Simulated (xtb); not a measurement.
**C2H5SeSi− (SMILES [Se-]C1C[SiH2]1), step by step**

We compute a structure relaxation (GFN2-xTB), then the harmonic vibrations (GFN2-xTB) of C2H5SeSi−. 

Program for the calculation: xtb 6.7.1.

2 further runs of the same task are left out: 1 for a known fault of the program, 1 set aside as unsound or not needed.

### 1 The structure to begin with

C2H5SeSi−: 9 atoms, total charge -1, spin state singlet. As SMILES, `[Se-]C1C[SiH2]1`. The shape comes from GFN2-xTB, which is rough for such elements, and wasn't checked as a minimum. The run starts from this shape.

Bond lengths: Se1–C2 1.935 Å, C2–C3 1.518 Å, C2–Si4 1.884 Å, C3–Si4 1.882 Å, C2–H5 1.086 Å, C3–H6 1.086 Å, C3–H7 1.082 Å, Si4–H8 1.462 Å, Si4–H9 1.448 Å. Some angles: Se1–C2–C3 119.4°, Se1–C2–Si4 121.6°, C3–C2–Si4 66.2°, C2–C3–Si4 66.3°, C2–Si4–C3 47.5°, Se1–C2–H5 109.7°, C3–C2–H5 116.2°, Si4–C2–H5 118.1°, C2–C3–H6 116.0°, C2–C3–H7 115.2°.

### 2 A geometry optimisation at GFN2-xTB (GBSA acetone) (run 1)

struc.xyz

```xyz
9
start
Se    -2.37081000     0.44959000     0.83101000
C     -0.79138000     0.35803000    -0.28229000
C      0.55953000     0.71516000     0.30980000
Si     0.40375000    -1.09452000    -0.18143000
H     -1.00988000     0.77322000    -1.26129000
H      1.16298000     1.40915000    -0.26752000
H      0.54842000     0.96651000     1.36179000
H      1.14814000    -1.48513000    -1.37726000
H      0.34924000    -2.09201000     0.86719000
```

Launch:

```console
$ xtb struc.xyz --chrg -1 --gbsa acetone --gfn 2 --opt vtight --cma --pop > out.txt
```

Log:

```text
* xtb version 6.7.1
[...]
      * Solvation model:               GBSA
        Solvent                        acetone
[...]
        Solvent mass                       5.8080E+01 g/mol
[...]
          :  # basis functions                  33          :
[...]
          :  # electrons                        24          :
[...]
          :  Hamiltonian                  GFN2-xTB          :
[...]
          :  net charge                         -1          :
          :  unpaired electrons                  0          :
[...]
   *** convergence criteria satisfied after 13 iterations ***
[...]
   *** GEOMETRY OPTIMIZATION CONVERGED AFTER 8 ITERATIONS ***
[...]
   *** convergence criteria satisfied after 3 iterations ***
[...]
         ::                     SUMMARY                     ::
         :::::::::::::::::::::::::::::::::::::::::::::::::::::
         :: total energy             -12.001422572436 Eh    ::
         :: total w/o Gsasa/hb       -11.997309682571 Eh    ::
         :: gradient norm              0.000048937581 Eh/a0 ::
         :: HOMO-LUMO gap              3.266268301507 eV    ::
         ::.................................................::
         :: SCC energy               -12.119910762683 Eh    ::
         :: -> isotropic ES            0.144661195625 Eh    ::
         :: -> anisotropic ES         -0.004485745003 Eh    ::
         :: -> anisotropic XC          0.004744410361 Eh    ::
         :: -> dispersion             -0.006062818323 Eh    ::
         :: -> Gsolv                  -0.095152551506 Eh    ::
         ::    -> Gelec               -0.091039661641 Eh    ::
         ::    -> Gsasa               -0.007835742611 Eh    ::
         ::    -> Ghb                 -0.000292698259 Eh    ::
         ::    -> Gshift               0.004015551005 Eh    ::
[...]
        12        2.0000           -0.3280622              -8.9270 (HOMO)
        13                         -0.2080290              -5.6608 (LUMO)
[...]
     #   Z          covCN         q      C6AA      α(0)
     1  34 Se       0.993    -1.225   270.904    28.844
     2   6 C        3.742     0.061    19.623     6.320
     3   6 C        3.711    -0.135    23.238     6.889
     4  14 Si       3.616     0.408   100.194    19.213
     5   1 H        0.925    -0.012     3.281     2.832
     6   1 H        0.925     0.013     2.848     2.639
     7   1 H        0.925     0.022     2.706     2.572
     8   1 H        0.921    -0.075     4.775     3.417
     9   1 H        0.922    -0.056     4.235     3.218
[...]
     #   Z sym  total        # sym  WBO       # sym  WBO       # sym  WBO
 ---------------------------------------------------------------------------
     1  34 Se   1.094 --     2 C    1.000
     2   6 C    3.910 --     3 C    1.028     1 Se   1.000     5 H    0.977
                             4 Si   0.835
     3   6 C    3.961 --     2 C    1.028     7 H    0.984     6 H    0.981
                             4 Si   0.875
     4  14 Si   3.506 --     9 H    0.877     3 C    0.875     8 H    0.870
                             2 C    0.835
     5   1 H    1.000 --     2 C    0.977
     6   1 H    1.000 --     3 C    0.981
     7   1 H    1.000 --     3 C    0.984
     8   1 H    0.994 --     4 Si   0.870
     9   1 H    0.997 --     4 Si   0.877
 ---------------------------------------------------------------------------
[...]
molecular dipole:
                 x           y           z       tot (Debye)
 q only:        6.896       0.406      -0.004
   full:        6.537       0.050       0.083      16.617
molecular quadrupole (traceless):
[...]
          | TOTAL ENERGY              -12.001422572436 Eh   |
          | GRADIENT NORM               0.000048937581 Eh/α |
          | HOMO-LUMO GAP               3.266268301507 eV   |
           -------------------------------------------------
[...]
```

Standard error:

```text
normal termination of xtb
```

It also wrote xtbopt.xyz:

```text
9
 energy: -12.001422572436 gnorm: 0.000048937581 xtb: 6.7.1
Se          -3.01358995090267        0.04210269300228        0.00119793376996
C           -1.12696744996258       -0.12819540416884        0.54569620214573
C           -0.13981571295113       -0.82572934331444       -0.37376245454610
Si           0.24198520283820        0.99870741909723       -0.09359842562472
H           -1.12352957895102       -0.44098458153229        1.58467987077361
H            0.43391752297019       -1.62447603175176        0.08047816297657
H           -0.53846699308988       -1.11113052384995       -1.33862750223005
H            1.30084784101996        1.29952403714865        0.85727789288828
H            0.00784829324845        1.91692349563691       -1.18966501255050
```

It took 0.071 s on 1 thread of Intel Xeon Platinum 8559C (Emerald Rapids), shared host.

Steps, from the record of the run:

```csv
step,energy from the first frame kept (eV)
0,0.0000
1,-0.0186
2,-0.0214
3,-0.0218
4,-0.0218
5,-0.0218
6,-0.0218
7,-0.0218
```

After the run. Bond lengths: Se1–C2 1.971 Å, C2–C3 1.519 Å, C2–Si4 1.885 Å, C3–Si4 1.885 Å, C2–H5 1.085 Å, C3–H6 1.083 Å, C3–H7 1.082 Å, Si4–H8 1.455 Å, Si4–H9 1.449 Å. Some angles: Se1–C2–C3 119.6°, Se1–C2–Si4 123.4°, C3–C2–Si4 66.2°, C2–C3–Si4 66.2°, C2–Si4–C3 47.5°, Se1–C2–H5 107.0°, C3–C2–H5 116.4°, Si4–C2–H5 119.7°, C2–C3–H6 115.4°, C2–C3–H7 114.9°.

### 3 The harmonic vibrations at GFN2-xTB (GBSA acetone, surface grid tight) (run 2)

xcontrol

```
$gbsa
   gbsagrid=tight
$end
```

input.xyz

```xyz
9

Se    -3.01359     0.04210     0.00120
C     -1.12697    -0.12820     0.54570
C     -0.13982    -0.82573    -0.37376
Si     0.24198     0.99871    -0.09360
H     -1.12353    -0.44098     1.58468
H      0.43392    -1.62448     0.08048
H     -0.53847    -1.11113    -1.33863
H      1.30085     1.29952     0.85728
H      0.00785     1.91692    -1.18966
```

Launch:

```console
$ xtb input.xyz --cma --pop -I xcontrol --gfn 2 --hess --gbsa acetone -c -1 | tee run.log
```

Log, shortened:

```text
* xtb version 6.7.1
[...]
      * Solvation model:               GBSA
        Solvent                        acetone
[...]
        Solvent mass                       5.8080E+01 g/mol
[...]
          :  # basis functions                  33          :
[...]
          :  # electrons                        24          :
[...]
          :  Hamiltonian                  GFN2-xTB          :
[...]
          :  net charge                         -1          :
          :  unpaired electrons                  0          :
[...]
   *** convergence criteria satisfied after 13 iterations ***
[...]
         ::                     SUMMARY                     ::
         :::::::::::::::::::::::::::::::::::::::::::::::::::::
         :: total energy             -12.001426939175 Eh    ::
         :: total w/o Gsasa/hb       -11.997309714058 Eh    ::
         :: gradient norm              0.000091004653 Eh/a0 ::
         :: HOMO-LUMO gap              3.266268109057 eV    ::
         ::.................................................::
         :: SCC energy               -12.119914649749 Eh    ::
         :: -> isotropic ES            0.144663111418 Eh    ::
         :: -> anisotropic ES         -0.004485927654 Eh    ::
         :: -> anisotropic XC          0.004744323065 Eh    ::
         :: -> dispersion             -0.006062833204 Eh    ::
         :: -> Gsolv                  -0.095156971507 Eh    ::
         ::    -> Gelec               -0.091039746390 Eh    ::
         ::    -> Gsasa               -0.007840170412 Eh    ::
         ::    -> Ghb                 -0.000292605710 Eh    ::
         ::    -> Gshift               0.004015551005 Eh    ::
[...]
        12        2.0000           -0.3280616              -8.9270 (HOMO)
        13                         -0.2080287              -5.6607 (LUMO)
[...]
molecular dipole:
                 x           y           z       tot (Debye)
 q only:       -6.876       0.384      -0.071
   full:       -6.516       0.028      -0.152      16.566
molecular quadrupole (traceless):
[...]
          | TOTAL ENERGY              -12.001426939162 Eh   |
          | TOTAL ENTHALPY            -11.936680237337 Eh   |
          | TOTAL FREE ENERGY         -11.972981900868 Eh   |
          | GRADIENT NORM               0.000090978278 Eh/α |
[...]
```

Standard error:

```text
normal termination of xtb
```

It took 0.26 s on 1 thread of Intel Xeon Platinum 8559C (Emerald Rapids), shared host.

### 4 Outcome

```
                                       quantity          value
       run 1, GFN2-xTB: total energy at the end   -12.00142 Eh
                   run 1, GFN2-xTB: HOMO energy       -8.93 eV
                   run 1, GFN2-xTB: LUMO energy       -5.66 eV
                 run 1, GFN2-xTB: HOMO–LUMO gap        3.27 eV
             run 1, GFN2-xTB: dispersion energy  -15.92 kJ/mol
    run 1, GFN2-xTB: solvent term in the energy  -249.8 kJ/mol
run 1, GFN2-xTB: mean polarisability (D4 model)     75.9 bohr³
                  run 2, GFN2-xTB: total energy   -12.00143 Eh
    run 2, GFN2-xTB: lowest harmonic wavenumber       151 cm⁻¹
   run 2, GFN2-xTB: highest harmonic wavenumber      3049 cm⁻¹
             run 2, GFN2-xTB: zero-point energy   153.0 kJ/mol
```

In words: The optimisation (run 1, GFN2-xTB) took 8 steps and changed the energy by -0.022 eV. All 21 modes (run 2, GFN2-xTB) are real, so the shape is a minimum at this level. Mulliken charges (run 2, GFN2-xTB) run from -1.22 on Se1 to +0.41 on Si4.
